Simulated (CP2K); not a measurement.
# U-revPBE-D3(BJ)/TZV2P-MOLOPT-PBE-GTH (core potential) run of InNH2Cl (SMILES [NH2][In][Cl])

What is the energy change on altering one bond length of InNH2Cl at U-revPBE-D3(BJ)/TZV2P-MOLOPT-PBE-GTH (core potential)? 

The results are computed with CP2K 2026.2.

### Step 1. The molecule

InNH2Cl: 5 atoms, total charge 0, spin state doublet. SMILES: `[NH2][In][Cl]`. The coordinates come from a PBE0-D4/def2-TZVP relaxation. This is one conformer, not always the lowest.

Bond lengths: N1–In2 2.072 Å, In2–Cl3 2.369 Å, N1–H4 1.015 Å, N1–H5 1.017 Å. Angles: N1–In2–Cl3 113.1°, In2–N1–H4 113.0°, In2–N1–H5 110.3°, H4–N1–H5 107.4°.

### Step 2. A single-point energy at U-revPBE-D3(BJ)/TZV2P-MOLOPT-PBE-GTH (core potential)

The input, mol.inp:

```
&GLOBAL
  PROJECT_NAME mol
  RUN_TYPE ENERGY
  PRINT_LEVEL MEDIUM
&END GLOBAL

&FORCE_EVAL
  METHOD QUICKSTEP
  &DFT
    BASIS_SET_FILE_NAME BASIS_MOLOPT_UZH
    POTENTIAL_FILE_NAME POTENTIAL_UZH
    MULTIPLICITY 2
    SPIN_POLARIZED T
    &QS
      METHOD GPW
      EPS_DEFAULT 1.0E-10
    &END QS
    &MGRID
      CUTOFF 400
      REL_CUTOFF 50
      NGRIDS 4
    &END MGRID
    &POISSON
      PERIODIC NONE
      POISSON_SOLVER MULTIPOLE
    &END POISSON
    &SCF
      SCF_GUESS ATOMIC
      EPS_SCF 1.0E-05
      MAX_SCF 40
      &OT
        MINIMIZER DIIS
        PRECONDITIONER FULL_ALL
      &END OT
      &OUTER_SCF
        EPS_SCF 1.0E-05
        MAX_SCF 2
      &END OUTER_SCF
    &END SCF
    &XC
      &XC_FUNCTIONAL
        &PBE
          PARAMETRIZATION REVPBE
        &END PBE
      &END XC_FUNCTIONAL
      &VDW_POTENTIAL
        POTENTIAL_TYPE PAIR_POTENTIAL
        &PAIR_POTENTIAL
          TYPE DFTD3(BJ)
          PARAMETER_FILE_NAME dftd3.dat
          REFERENCE_FUNCTIONAL revPBE
          R_CUTOFF 15
        &END PAIR_POTENTIAL
      &END VDW_POTENTIAL
    &END XC
    &PRINT
      &MOMENTS
        PERIODIC F
        REFERENCE COM
        MAX_MOMENT 1
      &END MOMENTS
      &MO_CUBES
        NLUMO 2
        NHOMO -1
        WRITE_CUBE F
      &END MO_CUBES
      &HIRSHFELD OFF
      &END HIRSHFELD
    &END PRINT
  &END DFT
  &SUBSYS
    # vacuum box
    &CELL
      ABC 9.4 10.5 8.8
      PERIODIC NONE
    &END CELL
    &COORD
      UNIT bohr
      N     -0.2694749     1.5280325    -0.9333357
      In    -0.7778113    -2.3013085    -0.2896950
      Cl     2.6295539    -4.1791293     1.9250640
      H     -1.8891592     2.4260304    -1.4299558
      H      0.4011889     2.3871020     0.6496878
    &END COORD
    &TOPOLOGY
      &CENTER_COORDINATES
      &END CENTER_COORDINATES
    &END TOPOLOGY
    &KIND N
      BASIS_SET TZV2P-MOLOPT-PBE-GTH-q5
      POTENTIAL GTH-PBE-q5
    &END KIND
    &KIND In
      BASIS_SET TZV2P-MOLOPT-PBE-GTH-q13
      POTENTIAL GTH-PBE-q13
    &END KIND
    &KIND Cl
      BASIS_SET TZV2P-MOLOPT-PBE-GTH-q7
      POTENTIAL GTH-PBE-q7
    &END KIND
    &KIND H
      BASIS_SET TZV2P-MOLOPT-PBE-GTH-q1
      POTENTIAL GTH-PBE-q1
    &END KIND
  &END SUBSYS
&END FORCE_EVAL
```

Run with:

```bash
$ OMP_NUM_THREADS=1 cp2k.psmp -i mol.inp -o mol.out
```

The log of the run:

```text
CP2K| version string:                                       CP2K version 2026.2
[...]
 GLOBAL| Method name                                                        CP2K
[...]
 GLOBAL| Run type                                                         ENERGY
[...]
 DFT| Spin unrestricted (spin-polarized) Kohn-Sham calculation               UKS
 DFT| Multiplicity                                                             2
[...]
 DFT| Charge                                                                   0
[...]
 FUNCTIONAL| PBE:
[...]
 QS| Method:                                                                 GPW
[...]
 QS| Density cutoff [a.u.]:                                                200.0
[...]
 QS| Relative density cutoff [a.u.]:                                        25.0
[...]
                             - Atoms:                                          5
[...]
                             - Spherical basis functions:                    127
[...]
 Number of electrons:                                                         14
[...]
     1 OT DIIS     0.15E+00    2.0     0.06778369       -80.8935215446 -8.09E+01
[...]
    38 OT DIIS     0.15E+00    2.0     0.00000809       -82.4898125716 -1.03E-07
  *** SCF run converged in    38 steps ***
[...]
  Overlap energy of the core charge distribution:               0.00000017511945
  Self energy of the core charge distribution:               -151.32405404191761
  Core Hamiltonian energy:                                     44.23918532252488
  Hartree energy:                                              38.23632910294996
  Exchange-correlation energy:                                -13.63351465851734
  Dispersion energy:                                           -0.00775847178151
  Total energy:                                               -82.48981257162217
[...]
                     Mulliken Population Analysis
 #  Atom  Element  Kind  Atomic population (alpha,beta) Net charge  Spin moment
       1     N        1         2.809125     2.566306    -0.375431     0.242819
       2     In       2         6.508072     5.875872     0.616056     0.632200
       3     Cl       3         3.762755     3.648485    -0.411240     0.114269
       4     H        4         0.458573     0.458660     0.082767    -0.000088
       5     H        4         0.461476     0.450677     0.087848     0.010799
 # Total charge and spin       14.000000    13.000000     0.000000     1.000000
[...]
  Dipole moment [Debye]
    X= -0.2806529E+01 Y=  0.1602007E+01 Z= -0.7600199E+00  Total=      3.3197378
[...]
 WARNING : did not converge in ot_eigensolver
 number of iterations          299  exceeded maximum
 current gradient / target gradient   2.3852964237330626E-004  /    1.0000000000000001E-005
[...]
 WARNING : did not converge in ot_eigensolver
 number of iterations          299  exceeded maximum
 current gradient / target gradient   8.8452578160825435E-005  /    1.0000000000000001E-005
[...]
 HOMO - LUMO gap [eV] :    2.063977
 ENERGY| Total FORCE_EVAL ( QS ) energy [hartree]            -82.489812571622167
[...]
```

Wall time 82 s (1 thread of Arm Neoverse V1, shared host); peak memory 0.9 GiB.

### Step 3. The distorted shape at the same level

The input, molecule.xyz:

```xyz
5

N     -1.044142     1.305446    -1.079895
In    -1.313142    -0.720954    -0.739295
Cl     1.391500    -2.211500     1.018700
H     -1.901242     1.780646    -1.342695
H     -0.689242     1.760046    -0.242195
```

The input, run.inp:

```
&GLOBAL
 PROJECT run
 RUN_TYPE ENERGY
 PRINT_LEVEL MEDIUM
&END GLOBAL

&FORCE_EVAL
 METHOD QUICKSTEP
 &DFT
  BASIS_SET_FILE_NAME BASIS_MOLOPT_UZH
  POTENTIAL_FILE_NAME POTENTIAL_UZH
  MULTIPLICITY 2
  LSD T
  ! Quickstep
  &QS
   METHOD GPW
   EPS_DEFAULT 1.0E-10
  &END QS
  ! plane-wave cutoff in Ry
  &MGRID
   CUTOFF 400
   REL_CUTOFF 50
   NGRIDS 4
  &END MGRID
  ! cluster boundary conditions
  &POISSON
   PERIODIC NONE
   POISSON_SOLVER MULTIPOLE
  &END POISSON
  ! self-consistent field
  &SCF
   SCF_GUESS ATOMIC
   EPS_SCF 1.0E-05
   MAX_SCF 40
   &OT
    MINIMIZER DIIS
    PRECONDITIONER FULL_ALL
   &END OT
   &OUTER_SCF
    EPS_SCF 1.0E-05
    MAX_SCF 2
   &END OUTER_SCF
  &END SCF
  ! exchange and correlation
  &XC
   &XC_FUNCTIONAL
    &PBE
     PARAMETRIZATION REVPBE
    &END PBE
   &END XC_FUNCTIONAL
   &VDW_POTENTIAL
    POTENTIAL_TYPE PAIR_POTENTIAL
    &PAIR_POTENTIAL
     TYPE DFTD3(BJ)
     PARAMETER_FILE_NAME dftd3.dat
     REFERENCE_FUNCTIONAL revPBE
     R_CUTOFF 15
    &END PAIR_POTENTIAL
   &END VDW_POTENTIAL
  &END XC
  ! extra output
  &PRINT
   &MOMENTS
    PERIODIC F
    REFERENCE COM
    MAX_MOMENT 1
   &END MOMENTS
   &MO_CUBES
    NLUMO 2
    NHOMO -1
    WRITE_CUBE F
   &END MO_CUBES
   &HIRSHFELD OFF
   &END HIRSHFELD
  &END PRINT
 &END DFT
 ! structure
 &SUBSYS
  &CELL
   ABC 10.3 11 9.4
   PERIODIC NONE
  &END CELL
  &TOPOLOGY
   COORD_FILE_NAME molecule.xyz
   COORD_FILE_FORMAT XYZ
   &CENTER_COORDINATES
   &END CENTER_COORDINATES
  &END TOPOLOGY
  &KIND N
   BASIS_SET TZV2P-MOLOPT-PBE-GTH-q5
   POTENTIAL GTH-PBE-q5
  &END KIND
  &KIND In
   BASIS_SET TZV2P-MOLOPT-PBE-GTH-q13
   POTENTIAL GTH-PBE-q13
  &END KIND
  &KIND Cl
   BASIS_SET TZV2P-MOLOPT-PBE-GTH-q7
   POTENTIAL GTH-PBE-q7
  &END KIND
  &KIND H
   BASIS_SET TZV2P-MOLOPT-PBE-GTH-q1
   POTENTIAL GTH-PBE-q1
  &END KIND
 &END SUBSYS
&END FORCE_EVAL
```

Run with:

```bash
$ OMP_NUM_THREADS=1 cp2k.psmp -i run.inp -o run.out
```

The log of the run, cut to the lines that bear on the results:

```text
CP2K| version string:                                       CP2K version 2026.2
[...]
 GLOBAL| Method name                                                        CP2K
[...]
 GLOBAL| Run type                                                         ENERGY
[...]
 DFT| Spin unrestricted (spin-polarized) Kohn-Sham calculation               UKS
 DFT| Multiplicity                                                             2
[...]
 DFT| Charge                                                                   0
[...]
 FUNCTIONAL| PBE:
[...]
 QS| Method:                                                                 GPW
[...]
 QS| Density cutoff [a.u.]:                                                200.0
[...]
 QS| Relative density cutoff [a.u.]:                                        25.0
[...]
                             - Atoms:                                          5
[...]
                             - Spherical basis functions:                    127
[...]
 Number of electrons:                                                         14
[...]
     1 OT DIIS     0.15E+00    2.5     0.08338671       -80.1585806581 -8.02E+01
[...]
    13 OT DIIS     0.15E+00    2.6     0.00000793       -82.4406249198 -8.21E-08
  *** SCF run converged in    13 steps ***
[...]
  Overlap energy of the core charge distribution:               0.00000017463585
  Self energy of the core charge distribution:               -151.32405404191761
  Core Hamiltonian energy:                                     44.11871436932635
  Hartree energy:                                              38.33623358074000
  Exchange-correlation energy:                                -13.56374522367573
  Dispersion energy:                                           -0.00777377895738
  Total energy:                                               -82.44062491984853
[...]
                     Mulliken Population Analysis
 #  Atom  Element  Kind  Atomic population (alpha,beta) Net charge  Spin moment
       1     N        1         2.813643     2.563986    -0.377629     0.249657
       2     In       2         6.333989     6.071124     0.594887     0.262864
       3     Cl       3         3.937432     3.459302    -0.396733     0.478130
[...]
  Dipole moment [Debye]
    X= -0.5597540E+01 Y=  0.3436733E+01 Z= -0.2634698E+01  Total=      7.0770913
[...]
 HOMO - LUMO gap [eV] :    0.350049
 ENERGY| Total FORCE_EVAL ( QS ) energy [hartree]            -82.440624919848531
[...]
```

It took 2.4 min on 1 thread of Arm Neoverse V1, shared host; peak memory 1.1 GiB.

### Step 4. Summary of results

At U-revPBE-D3(BJ)/TZV2P-MOLOPT-PBE-GTH (core potential):

```
                                                           quantity          value
                                          first shape: total energy   -82.48981 Eh
                                         first shape: dipole moment         3.32 D
                    first shape: HOMO energy (highest over α and β)       -5.30 eV
                     first shape: LUMO energy (lowest over α and β)       -4.29 eV
                                     first shape: dispersion energy  -20.37 kJ/mol
                                                  first shape: ⟨S²⟩          0.754
                                      distorted shape: total energy   -82.44062 Eh
                                     distorted shape: dipole moment         7.08 D
                distorted shape: HOMO energy (highest over α and β)       -5.81 eV
                 distorted shape: LUMO energy (lowest over α and β)       -5.46 eV
                                 distorted shape: dispersion energy  -20.41 kJ/mol
                                              distorted shape: ⟨S²⟩          0.757
energy change with the In2–Cl3 bond stretched from 2.369 to 3.553 Å       1.338 eV
```

With the In2–Cl3 bond stretched from 2.369 to 3.553 Å the energy rises by 1.34 eV (31 kcal/mol). The first shape isn't relaxed at this level, so the change isn't measured from a minimum.
